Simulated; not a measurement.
# NbTe4: the cost of one run

Method: DFT PBE, scalar-relativistic, plane waves, PAW.

1 further run of the same task is left out (it didn't finish). Runs told in other sessions of the task aren't counted.

## (1) The structure to begin with

The structure is cubic, space group F-43m (No. 216). Conventional cell: a = 8.921 Å, b = 8.921 Å, c = 8.921 Å, α = 90.00°, β = 90.00°, γ = 90.00°. Nb (site symmetry -43m) is surrounded by 12 Te at 3.70 Å. Around Te (site symmetry 3m) lie 6 Te at 3.15 to 3.16 Å and 3 Nb at 3.70 Å.

Structure file:

```
CELL_PARAMETERS angstrom
0.00000 4.46050 4.46050
4.46050 0.00000 4.46050
4.46050 4.46050 0.00000
ATOMIC_POSITIONS crystal
Nb 0.75000 0.75000 0.75000
Te 0.37516 0.87451 0.37516
Te 0.37516 0.37516 0.37516
Te 0.87451 0.37516 0.37516
Te 0.37516 0.37516 0.87451
```

The cell was relaxed beforehand at this level, from a generated guess; it needn't be the stable form of this composition. At a tolerance of 0.05 Å it has space group F-43m (No. 216); it has 35.50 Å³/atom, an uncorrected energy of +0.97 eV/atom over the elements.

## (2) Electronic structure at the relaxed geometry

The input, input.yaml:

```yaml
crystal:
  lattice:
    - [0.0, 4.4604984425, 4.4604984425]
    - [4.4604984425, 0.0, 4.4604984425]
    - [4.4604984425, 4.4604984425, 0.0]
  atoms:
    - { symbol: Nb, position: [0.75, 0.75, 0.75], spin: 3.34 }
    - { symbol: Te, position: [0.3751633213, 0.8745100362, 0.3751633213] }
    - { symbol: Te, position: [0.3751633213, 0.3751633213, 0.3751633213] }
    - { symbol: Te, position: [0.8745100362, 0.3751633213, 0.3751633213] }
    - { symbol: Te, position: [0.3751633213, 0.3751633213, 0.8745100362] }
basis:
  ecutwfc: 420
kpoints:
  mp_grid: { grid: [8, 8, 8] }
  band_path:
    path:
      - [[0.0, 0.0, 0.0], [-0.5, -0.5, 0.0], [-0.375, -0.375, 0.25]]
      - [[-0.375, 0.0, 0.375], [0.0, 0.0, 0.0], [0.0, 0.0, 0.5], [-0.5, -0.25, 0.25], [-0.5, -0.5, 0.0]]
    npoints: 14
hamiltonian:
  xc: pbe
scf:
  occupations: { method: gaussian, width: 0.1 }
  n_extra_bands: 12
output:
  forces: true
  stress: true
  eigenvalues: true
  populations: true
  dos: { projected: true, de: 0.02, nscf_kmesh: { grid: [10, 10, 10] } }
  bader: true
magnetization:
  spin_polarized: true
checkpoint:
  read: start.run
  write: ck
  compress: false
  write_wavefunctions: false
  write_every: 100000
```

On the command line:

```
$ dft run input.yaml --threads 1 --pin off --max-ram 2560MiB --backend cpu --events-out ev --progress --plain --runs-dir out
```

**Question.** How long does this run take on 1 thread of Intel Xeon at 2.50GHz (Skylake/Cascade Lake), shared host, and how much memory does it need?

About 4.9 min, with a peak of 0.97 GiB.
